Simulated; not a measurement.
# HF/3-21G run of CH2FNOSn (SMILES O=C=[N][SnH2][F])

What is the vertical singlet–triplet gap of CH2FNOSn at HF/3-21G? 

The calculation is run with an electronic-structure code.

143 further runs of the same task are left out: 2 that didn't finish, 141 set aside as unsound or not needed.

## Step 1: The molecule

CH2FNOSn has 7 atoms, charge 0, and is taken as a singlet. SMILES: `O=C=[N][SnH2][F]`. Geometry: relaxed at PBE0-D4/def2-TZVP. This is one conformer, not always the lowest.

Bond lengths: O1–C2 1.165 Å, C2–N3 1.203 Å, N3–Sn4 2.002 Å, Sn4–F5 1.915 Å, Sn4–H6 1.690 Å, Sn4–H7 1.694 Å. Angles: O1–C2–N3 176.3°, C2–N3–Sn4 138.7°, N3–Sn4–F5 104.6°, N3–Sn4–H6 107.3°, N3–Sn4–H7 109.3°, F5–Sn4–H6 107.1°, F5–Sn4–H7 106.4°, H6–Sn4–H7 120.9°.

## Step 2: A single-point energy at HF/3-21G

molecule.yaml

```yaml
crystal:
  periodic: [false, false, false]
  atoms:
    - {symbol: O, position_ang: [-0.221700, -2.869300, -0.931600]}
    - {symbol: C, position_ang: [-0.121500, -1.906800, -0.283800]}
    - {symbol: N, position_ang: [-0.020900, -0.958200, 0.449400]}
    - {symbol: Sn, position_ang: [0.157400, 1.031600, 0.318500]}
    - {symbol: F, position_ang: [-0.877100, 1.510000, -1.220100]}
    - {symbol: H, position_ang: [-0.618600, 1.696100, 1.665200]}
    - {symbol: H, position_ang: [1.763800, 1.428500, -0.043200]}
basis:
  gaussian:
    orbitals: 3-21G-spherical.json
hamiltonian:
  xc: hf
accuracy: high
output: {orbitals: {seedname: orbitals}}
magnetization:
  spin_polarized: false
```

The basis set 3-21G is read from a file made from the Basis Set Exchange's data (not shown).

On the command line:

```
$ dft run molecule.yaml --threads 1 --pin off --max-ram 3480MiB --events-out events.jsonl --progress --plain --runs-dir runs
```

The log of the run:

```text
Warning: RAYON_NUM_THREADS=1 ignored (pool sized by the plan → 1); use --threads N
Functional definition: HF
  name "HF"
  exchange = exact_x
  correlation = 0
1502 factors; integrals over basis functions are off by at most 1.3e-8 eV
mean field evaluation 1: about -170411.1912 eV, gradient 4.3e1 eV
mean field evaluation 2: about -170411.5383 eV, gradient 4.4e1 eV
mean field evaluation 4: about -170415.0846 eV, gradient 2.5e0 eV
mean field evaluation 8: about -170415.1272 eV, gradient 3.1e-1 eV
mean field evaluation 16: about -170415.1281 eV, gradient 2.4e-8 eV
mean field -170415.12811076 eV, -6262.6404465477 hartree, gradient 2.9e-8 eV, S^2 0.000000; 0 other end points of the search recorded, 0 dependent functions left out
reference -170415.12811076 eV, -6262.6404465477 hartree; 41, 41 occupied and 30, 30 virtual orbitals, 1502 factors
Total energy: -170415.12811076 eV, -6262.6404465477 hartree
```

Run time: 2.1 s. Hardware: 1 thread of Arm Neoverse V2, shared host; peak memory 0.2 GiB.

## Step 3: The triplet, same level

job.yaml

```yaml
crystal:
  periodic: [false, false, false]
  atoms:
    - {symbol: O, position_ang: [-0.221700, -2.869300, -0.931600]}
    - {symbol: C, position_ang: [-0.121500, -1.906800, -0.283800]}
    - {symbol: N, position_ang: [-0.020900, -0.958200, 0.449400]}
    - {symbol: Sn, position_ang: [0.157400, 1.031600, 0.318500]}
    - {symbol: F, position_ang: [-0.877100, 1.510000, -1.220100]}
    - {symbol: H, position_ang: [-0.618600, 1.696100, 1.665200]}
    - {symbol: H, position_ang: [1.763800, 1.428500, -0.043200]}
basis:
  gaussian: {orbitals: 3-21G-spherical.json}
magnetization: {spin_polarized: true, initial_magnetization: 2}
hamiltonian: {xc: hf}
accuracy: high
output: {orbitals: {seedname: orbitals}}
```

The basis set 3-21G is read from a file made from the Basis Set Exchange's data (not shown).

On the command line:

```
$ dft run job.yaml --threads 1 --pin off --max-ram 3480MiB --events-out events.jsonl --progress --plain --runs-dir runs
```

The log of the run, cut to the lines that bear on the results:

```text
Warning: RAYON_NUM_THREADS=1 ignored (pool sized by the plan → 1); use --threads N
[... 2 set-up lines as earlier in the session ...]
[...]
1502 factors; integrals over basis functions are off by at most 1.3e-8 eV
[...]
mean field -170409.09701106 eV, -6262.4188077220 hartree, gradient 2.2e-8 eV, S^2 2.034904; 5 other end points of the search recorded, 0 dependent functions left out
reference -170409.09701106 eV, -6262.4188077220 hartree; 42, 40 occupied and 29, 31 virtual orbitals, 1502 factors
Total energy: -170409.09701106 eV, -6262.4188077220 hartree
```

Run time: 31 s. Hardware: 1 thread of Arm Neoverse V2, shared host; peak memory 0.31 GiB.

## Step 4: Summary of results

Level: HF/3-21G.

```
                                        quantity           value
                           singlet: total energy  -6262.64045 Eh
                            singlet: HOMO energy       -11.57 eV
                            singlet: LUMO energy         3.02 eV
                          singlet: HOMO–LUMO gap        14.59 eV
                           triplet: total energy  -6262.41881 Eh
     triplet: HOMO energy (highest over α and β)        -4.92 eV
      triplet: LUMO energy (lowest over α and β)         0.15 eV
                                   triplet: ⟨S²⟩           2.035
vertical energy of the triplet above the singlet        6.031 eV
```

In words: At this shape the triplet lies 6.03 eV (582 kJ/mol) above the singlet. Relativity is left out (singlet) although the molecule holds a heavy atom. Relativity is left out (triplet) although the molecule holds a heavy atom.
